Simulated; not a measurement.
# TlInTe2: how the settings move a single-point run

How sensitive is a single-point run of TlInTe2 to its settings? A reference run comes first, then four runs with altered input. The cell is built on a prototype (ordering on rocksalt) and needn't be the phase found in nature.

Method: reference: DFT, HSE06, plane waves, PAW.

1 further run of the same task is left out (it didn't finish).

### Step 1. The starting structure

It takes space group P4/mmm (No. 123, tetragonal). Conventional cell: a = 4.499 Å, b = 4.499 Å, c = 6.197 Å, α = 90.00°, β = 90.00°, γ = 90.00°. Around Tl (site symmetry 4/mmm) lie 6 Te at 3.10 to 3.18 Å. Around Te (site symmetry 4/mmm) lie 2 Tl at 3.10 Å and 4 In at 3.18 Å. Around In (site symmetry 4/mmm) lie 6 Te at 3.10 to 3.18 Å. Te (site symmetry 4/mmm) has 2 In at 3.10 Å and 4 Tl at 3.18 Å as nearest neighbours.

Structure file:

```xyz
4
Lattice="4.4994 0.0000 0.0000 0.0000 4.4994 0.0000 0.0000 0.0000 6.1968" Properties=species:S:1:pos:R:3 pbc="T T T"
Tl    0.0000    0.0000    0.0000
Te    0.0000    0.0000    3.0984
In    2.2497    2.2497    3.0984
Te    2.2497    2.2497    0.0000
```

### Step 2. Reference

Input file input.yaml:

```yaml
crystal:
  lattice:
    - [4.4993711625, 0.0, 0.0]
    - [0.0, 4.4993711625, 0.0]
    - [0.0, 0.0, 6.1967890764]
  atoms:
    - { symbol: Tl, position: [0.0, 0.0, 0.0] }
    - { symbol: Te, position: [0.0, 0.0, 0.5] }
    - { symbol: In, position: [0.5, 0.5, 0.5] }
    - { symbol: Te, position: [0.5, 0.5, 0.0] }
kpoints:
  mp_grid: { grid: [4, 4, 2] }
hamiltonian:
  xc: hse06
scf:
  occupations: { method: fermi_dirac, width: 0.02 }
  n_extra_bands: 5
output:
  forces: true
  stress: true
  eigenvalues: true
```

On the command line:

```sh
$ dft run input.yaml --threads 4 --pin off --max-ram 3686MiB --backend cpu --events-out ev --progress --plain --runs-dir out
```

Output, shortened:

```text
Warning: output.stress: scf.convergence.dr2_threshold = 1e-7 eV (the SCF's general default) is looser than the 4e-10 eV advised for a printed stress (1e-10 eV for each atom of the cell: 4). What an SCF threshold leaves in a stress goes as its square root, and in the free energy as the [...]
Warning: output.stress: scf.exx.energy_threshold = 1e-6 eV is looser than the 4e-8 eV advised for a stress under a hybrid functional (1e-8 eV for each atom of the cell: 4). Every SCF of the exchange loop can meet its threshold on dr2 while the loop round them stops early: no threshold on [...]
Warning: RAYON_NUM_THREADS=4 ignored (pool sized by the plan → 4); use --threads N
scf.n_extra_bands = 5 over 29 filled bands (N_el = 58.0): the run solves 34 bands
[...]
Pseudopotentials: kind: paw
Pseudopotential: Tl, paw, valence charge 13, recommended cutoff 420 eV (normal), Tl.paw
Pseudopotential: Te, paw, valence charge 16, recommended cutoff 420 eV (normal), Te.paw
Pseudopotential: In, paw, valence charge 13, recommended cutoff 420 eV (normal), In.paw
Functional definition: HSE06
[...]
Crystal: 4 atoms, lattice volume = 125.450 Å³
Basis set: ecut = 420 eV, 2453 PW (Γ), exchange–correlation on 64×64×90 points (8 copies of the dense FFT grid, shifted against one another)
Bands: 34, of which v1, the nominal top of the filled ones, is band 29 counted from 1 (28 counted from 0)
Symmetry: 16 space group operations
Space group: P4/mmm (ITA 123), of the structure as read, at distance tolerance 5.0e-5 Å
k-points: 12 of 32
[...]
SCF iter   1: F=—  HF=-31002.652235 eV  |F-HF|=—  |Δ(HF+E_count)|=         —  Δρ=3.44e-3  dr2=2.21e-2  ethr=1.77e-3  ⟨swp⟩=8.4  Hψ=1634  notcnv=0
[...]
Frozen-core exchange: fock
[...]
SCF 2 stopped early in 6 iterations: F = -31018.948232 eV  dr2 = 9.82e-6
hybrid outer 1: dexx = +1.240e-2 eV, tail = 1.06e-4 eV
[...]
Frozen-core exchange: fock
[...]
SCF iter   4: F=-31018.947985 eV  HF=-31018.947985 eV  |F-HF|=1.15e-9  |Δ(HF+E_count)|=   7.78e-8  Δρ=2.45e-6  dr2=4.90e-9  ethr=3.24e-10  ⟨swp⟩=3.8  Hψ=856  notcnv=0  defer=1
[...]
hybrid outer 2: dexx = +8.043e-7 eV, tail = 1.95e-8 eV, Δε = 2.76e-3 eV (about 7.46e-5 eV left of the loop's levels)
hybrid SCF converged: 2 outer / 10 inner (+9 warm-up), last move |dexx| = 8.04e-7 eV, tail = 1.95e-8 eV
Stability not checked: this state was not tested for a lower state beside it, because the functional holds exact exchange (a hybrid, or Hartree-Fock), whose exchange loop this test does not read (fock_operator; see scf.lower_state_search)
Free energy (F): -31018.947985 eV
Frozen-core exchange: fock
[...]
E sigma→0 (E₀):  -31018.947889 eV
Entropy (-TS):   -0.000191 eV (-0.048 meV/atom)
Fermi energy:    9.133016 eV
[...]
--- Forces (eV/Å), atoms counted from 1 ---
  atom   1  Tl    -0.00000000     0.00000000     0.00000000
  atom   2  Te    -0.00000000     0.00000000     0.00000000
  atom   3  In     0.00000000    -0.00000000     0.00000000
  atom   4  Te     0.00000000     0.00000000     0.00000000
[...]
--- Stress (GPa, compression-positive) ---
        2.021086       0.000000       0.000000
        0.000000       2.021086       0.000000
        0.000000       0.000000      -3.512590
  P = ⅓ Tr σ = 0.1765 GPa (1.765 kbar)
--- Band table (eV; the first three rows and the last of 12) ---
[...]
```

Run time: 39 s. Hardware: 4 threads of Arm Neoverse N1, shared host; peak memory 1.9 GiB.

### Step 3. Changing settings: mp_grid.grid [4, 4, 4], xc pbesol

Edit input.yaml of step 2 so:

```diff
@@ -11,5 +11,5 @@
 kpoints:
-  mp_grid: { grid: [4, 4, 2] }
+  mp_grid: { grid: [4, 4, 4] }
 hamiltonian:
-  xc: hse06
+  xc: pbesol
 scf:
```

On the command line:

```sh
$ dft run input.yaml --threads 4 --pin off --max-ram 3686MiB --backend cpu --events-out ev --progress --plain --runs-dir out
```

Output, shortened:

```text
Warning: RAYON_NUM_THREADS=4 ignored (pool sized by the plan → 4); use --threads N
scf.n_extra_bands = 5 over 29 filled bands (N_el = 58.0): the run solves 34 bands
[...]
[... 4 set-up lines as earlier in the session ...]
Functional definition: PBEsol
[...]
Crystal: 4 atoms, lattice volume = 125.450 Å³
Basis set: ecut = 420 eV, 2453 PW (Γ), exchange–correlation on 64×64×90 points (8 copies of the dense FFT grid, shifted against one another)
Bands: 34, of which v1, the nominal top of the filled ones, is band 29 counted from 1 (28 counted from 0)
[... 2 set-up lines as earlier in the session ...]
k-points: 18 of 64
[...]
SCF iter   1: F=—  HF=-30625.023639 eV  |F-HF|=—  |Δ(HF+E_count)|=         —  Δρ=3.00e-3  dr2=1.88e-2  ethr=1.77e-3  ⟨swp⟩=7.5  Hψ=2679  notcnv=0
[...]
SCF iter   7: F=-30625.013043 eV  HF=-30625.013043 eV  |F-HF|=2.52e-8  |Δ(HF+E_count)|=   4.18e-9  Δρ=3.89e-6  dr2=2.50e-8  ethr=1.72e-10  ⟨swp⟩=7.2  Hψ=2642  notcnv=0
[...]
SCF converged after 7 iterations
Free energy (F): -30625.013043 eV
[...]
E sigma→0 (E₀):  -30625.011627 eV
Entropy (-TS):   -0.002832 eV (-0.708 meV/atom)
Fermi energy:    8.905483 eV
[...]
--- Forces (eV/Å), atoms counted from 1 ---
  atom   1  Tl     0.00000000    -0.00000000     0.00000000
  atom   2  Te    -0.00000000     0.00000000     0.00000000
  atom   3  In     0.00000000    -0.00000000     0.00000000
  atom   4  Te     0.00000000     0.00000000     0.00000000
[...]
--- Stress (GPa, compression-positive) ---
       -1.987812       0.000000       0.000000
        0.000000      -1.987812       0.000000
        0.000000       0.000000      -1.047551
  P = ⅓ Tr σ = -1.6744 GPa (-16.744 kbar)
--- Band table (eV; the first three rows and the last of 18) ---
[...]
```

Run time: 2.9 s. Hardware: 4 threads of Arm Neoverse N1, shared host; peak memory 0.55 GiB.

After a change of functional the difference of the totals has no physical meaning; the pressure goes from 0.2 to -1.7 GPa. The k-point mesh changed too. Cost: 7 SCF cycles against 19, 2.9 s against 39 s.

### Step 4. Variant: xc pbe0

Edit input.yaml of step 2 so:

```diff
@@ -13,3 +13,3 @@
 hamiltonian:
-  xc: hse06
+  xc: pbe0
 scf:
```

On the command line:

```sh
$ dft run input.yaml --threads 4 --pin off --max-ram 3686MiB --backend cpu --events-out ev --progress --plain --runs-dir out
```

Output, shortened:

```text
Warning: output.stress: scf.convergence.dr2_threshold = 1e-7 eV (the SCF's general default) is looser than the 4e-10 eV advised for a printed stress (1e-10 eV for each atom of the cell: 4). What an SCF threshold leaves in a stress goes as its square root, and in the free energy as the [...]
Warning: output.stress: scf.exx.energy_threshold = 1e-6 eV is looser than the 4e-8 eV advised for a stress under a hybrid functional (1e-8 eV for each atom of the cell: 4). Every SCF of the exchange loop can meet its threshold on dr2 while the loop round them stops early: no threshold on [...]
Warning: RAYON_NUM_THREADS=4 ignored (pool sized by the plan → 4); use --threads N
scf.n_extra_bands = 5 over 29 filled bands (N_el = 58.0): the run solves 34 bands
[...]
[... 4 set-up lines as earlier in the session ...]
Functional definition: PBE0
[...]
Crystal: 4 atoms, lattice volume = 125.450 Å³
[...]
hybrid outer 1: dexx = +1.955e-2 eV, tail = 1.10e-4 eV
Frozen-core exchange: fock
[...]
SCF iter   7: F=-31013.508313 eV  HF=-31013.508313 eV  |F-HF|=2.22e-10  |Δ(HF+E_count)|=   5.27e-9  Δρ=3.34e-7  dr2=1.85e-9  ethr=1.49e-12  ⟨swp⟩=5.2  Hψ=1170  notcnv=0
[...]
hybrid outer 2: dexx = +1.748e-6 eV, tail = 1.81e-8 eV, Δε = 4.53e-3 eV (about 1.22e-4 eV left of the loop's levels)
hybrid SCF converged: 2 outer / 15 inner (+9 warm-up), last move |dexx| = 1.75e-6 eV, tail = 1.81e-8 eV
Stability not checked: this state was not tested for a lower state beside it, because the functional holds exact exchange (a hybrid, or Hartree-Fock), whose exchange loop this test does not read (fock_operator; see scf.lower_state_search)
Free energy (F): -31013.508314 eV
Frozen-core exchange: fock
[...]
E sigma→0 (E₀):  -31013.508314 eV
Fermi energy:    9.139017 eV
[...]
--- Forces (eV/Å), atoms counted from 1 ---
  atom   1  Tl    -0.00000000     0.00000000     0.00000000
  atom   2  Te    -0.00000000     0.00000000     0.00000000
  atom   3  In    -0.00000000    -0.00000000     0.00000000
  atom   4  Te     0.00000000     0.00000000     0.00000000
[...]
--- Stress (GPa, compression-positive) ---
        2.003413       0.000000       0.000000
        0.000000       2.003413       0.000000
        0.000000       0.000000      -3.774736
  P = ⅓ Tr σ = 0.0774 GPa (0.774 kbar)
--- Band table (eV; the first three rows and the last of 12) ---
[...]
```

It took 43 s on 4 threads of Arm Neoverse N1, shared host; peak memory 1.9 GiB.

Total energies don't compare across a change of functional; pressure, gap, moments and forces, where computed, barely move.

### Step 5. Changing settings: ecutfock_ratio 2

Edit input.yaml of step 2 so:

```diff
@@ -17,2 +17,3 @@
   n_extra_bands: 5
+  exx: { ecutfock_ratio: 2 }
 output:
```

On the command line:

```sh
$ dft run input.yaml --threads 4 --pin off --max-ram 3686MiB --backend cpu --events-out ev --progress --plain --runs-dir out
```

Output, shortened:

```text
Warning: output.stress: scf.convergence.dr2_threshold = 1e-7 eV (the SCF's general default) is looser than the 4e-10 eV advised for a printed stress (1e-10 eV for each atom of the cell: 4). What an SCF threshold leaves in a stress goes as its square root, and in the free energy as the [...]
Warning: output.stress: scf.exx.energy_threshold = 1e-6 eV is looser than the 4e-8 eV advised for a stress under a hybrid functional (1e-8 eV for each atom of the cell: 4). Every SCF of the exchange loop can meet its threshold on dr2 while the loop round them stops early: no threshold on [...]
settings of this run that can trade accuracy for cost: scf.exx.ecutfock_ratio: 1 (norm-conserving) | under the files' recommended ratio and basis.ecutrho_ratio (paw). Do not mix this run's numbers with those of runs without the same settings; the input reference describes each key
Warning: RAYON_NUM_THREADS=4 ignored (pool sized by the plan → 4); use --threads N
scf.n_extra_bands = 5 over 29 filled bands (N_el = 58.0): the run solves 34 bands
[...]
[... 2 set-up lines as earlier in the session ...]
[...]
hybrid SCF converged: 2 outer / 10 inner (+9 warm-up), last move |dexx| = 8.04e-7 eV, tail = 1.95e-8 eV
Stability not checked: this state was not tested for a lower state beside it, because the functional holds exact exchange (a hybrid, or Hartree-Fock), whose exchange loop this test does not read (fock_operator; see scf.lower_state_search)
Free energy (F): -31018.947781 eV
Frozen-core exchange: fock
[...]
E sigma→0 (E₀):  -31018.947686 eV
Entropy (-TS):   -0.000191 eV (-0.048 meV/atom)
Fermi energy:    9.133016 eV
[...]
--- Forces (eV/Å), atoms counted from 1 ---
  atom   1  Tl     0.00000000     0.00000000     0.00000000
  atom   2  Te    -0.00000000     0.00000000     0.00000000
  atom   3  In     0.00000000    -0.00000000     0.00000000
  atom   4  Te     0.00000000     0.00000000     0.00000000
[...]
--- Stress (GPa, compression-positive) ---
        2.021087       0.000000       0.000000
        0.000000       2.021087       0.000000
        0.000000       0.000000      -3.512605
  P = ⅓ Tr σ = 0.1765 GPa (1.765 kbar)
--- Band table (eV; the first three rows and the last of 12) ---
[...]
settings of this run that can trade accuracy for cost: scf.exx.ecutfock_ratio: 1 (norm-conserving) | under the files' recommended ratio and basis.ecutrho_ratio (paw). Do not mix this run's numbers with those of runs without the same settings; the input reference describes each key
```

Wall time 37 s (4 threads of Arm Neoverse N1, shared host); peak memory 1.7 GiB.

The run with the changed ecutfock ratio converges; its total energy is not set against the reference here.

### Step 6. Changed: mp_grid.grid [2, 2, 2]

Edit input.yaml of step 2 so:

```diff
@@ -11,3 +11,3 @@
 kpoints:
-  mp_grid: { grid: [4, 4, 2] }
+  mp_grid: { grid: [2, 2, 2] }
 hamiltonian:
```

On the command line:

```sh
$ dft run input.yaml --threads 4 --pin off --max-ram 3686MiB --backend cpu --events-out ev --progress --plain --runs-dir out
```

Output, shortened:

```text
Warning: output.stress: scf.convergence.dr2_threshold = 1e-7 eV (the SCF's general default) is looser than the 4e-10 eV advised for a printed stress (1e-10 eV for each atom of the cell: 4). What an SCF threshold leaves in a stress goes as its square root, and in the free energy as the [...]
Warning: output.stress: scf.exx.energy_threshold = 1e-6 eV is looser than the 4e-8 eV advised for a stress under a hybrid functional (1e-8 eV for each atom of the cell: 4). Every SCF of the exchange loop can meet its threshold on dr2 while the loop round them stops early: no threshold on [...]
Warning: RAYON_NUM_THREADS=4 ignored (pool sized by the plan → 4); use --threads N
scf.n_extra_bands = 5 over 29 filled bands (N_el = 58.0): the run solves 34 bands
[...]
[... 5 set-up lines as earlier in the session ...]
[...]
Crystal: 4 atoms, lattice volume = 125.450 Å³
[...]
Frozen-core exchange: fock
[...]
SCF iter   5: F=-31018.519760 eV  HF=-31018.519760 eV  |F-HF|=4.58e-10  |Δ(HF+E_count)|=   8.43e-9  Δρ=6.58e-7  dr2=1.12e-9  ethr=2.24e-11  ⟨swp⟩=4.2  Hψ=485  notcnv=0
[...]
hybrid outer 2: dexx = +4.426e-7 eV, tail = 9.32e-9 eV, Δε = 3.08e-3 eV (about 6.91e-5 eV left of the loop's levels)
hybrid SCF converged: 2 outer / 12 inner (+7 warm-up), last move |dexx| = 4.43e-7 eV, tail = 9.32e-9 eV
Stability not checked: this state was not tested for a lower state beside it, because the functional holds exact exchange (a hybrid, or Hartree-Fock), whose exchange loop this test does not read (fock_operator; see scf.lower_state_search)
Free energy (F): -31018.519760 eV
Frozen-core exchange: fock
[...]
E sigma→0 (E₀):  -31018.519740 eV
Entropy (-TS):   -0.000040 eV (-0.010 meV/atom)
Fermi energy:    9.180970 eV
[...]
--- Forces (eV/Å), atoms counted from 1 ---
  atom   1  Tl    -0.00000000     0.00000000     0.00000000
  atom   2  Te    -0.00000000     0.00000000     0.00000000
  atom   3  In    -0.00000000    -0.00000000     0.00000000
  atom   4  Te     0.00000000     0.00000000     0.00000000
[...]
--- Stress (GPa, compression-positive) ---
        3.023831       0.000000       0.000000
        0.000000       3.023831       0.000000
        0.000000       0.000000      -0.754244
  P = ⅓ Tr σ = 1.7645 GPa (17.645 kbar)
--- Band table (eV; the first three rows and the last of 6) ---
[...]
```

It took 18 s on 4 threads of Arm Neoverse N1, shared host; peak memory 1 GiB.

Changing the k-point mesh moves the energy by +107.1 meV/atom, and the pressure goes from 0.2 to 1.8 GPa. Sampling errors of the energy have no fixed sign. Cost: 18 s against 39 s.

### Step 7. All runs together

```csv
run,ending,energy change,pressure (GPa),gap (eV),force (eV/Å),cycles,time
reference,converged,0,0.2,0.00,0.00,19,39 s
"1: mp_grid.grid [4, 4, 4], xc pbesol",converged,not comparable,-1.7,0.00,0.00,7,2.9 s
2: xc pbe0,converged,not comparable,0.1,0.00,0.00,24,43 s
3: ecutfock_ratio 2,converged,-,0.2,0.00,0.00,19,37 s
"4: mp_grid.grid [2, 2, 2]",converged,+107.1 meV/atom,1.8,0.00,0.00,19,18 s
```

Residual by cycle in the longest SCF loop of each run; runs are numbered as in the table. The quantity is the density residual dr2, in eV.

```csv
cycle,reference,run 1,run 2,run 3,run 4
1,0.0221,0.0188,0.0221,0.0221,0.0898
2,0.00421,0.0025,0.00422,0.00421,0.016
3,0.00411,5.7e-4,0.00413,0.00411,0.00526
4,4.6e-5,8.7e-5,4.6e-5,4.6e-5,7.1e-4
5,5.4e-6,3.0e-6,5.4e-6,5.4e-6,5.6e-5
6,2.3e-7,1.4e-7,2.3e-7,2.3e-7,1.7e-6
7,2.5e-8,2.5e-8,2.5e-8,2.5e-8,7.0e-8
8,1.0e-9,-,9.7e-10,1.0e-9,-
9,7.1e-11,-,7.0e-11,7.1e-11,-
```

**Reading.** «mp_grid.grid [2, 2, 2]» moves the energy by +107.1 meV/atom. Of the variants the dearest is «xc pbe0» (43 s), the cheapest «mp_grid.grid [4, 4, 4], xc pbesol» (2.9 s), on a shared host.
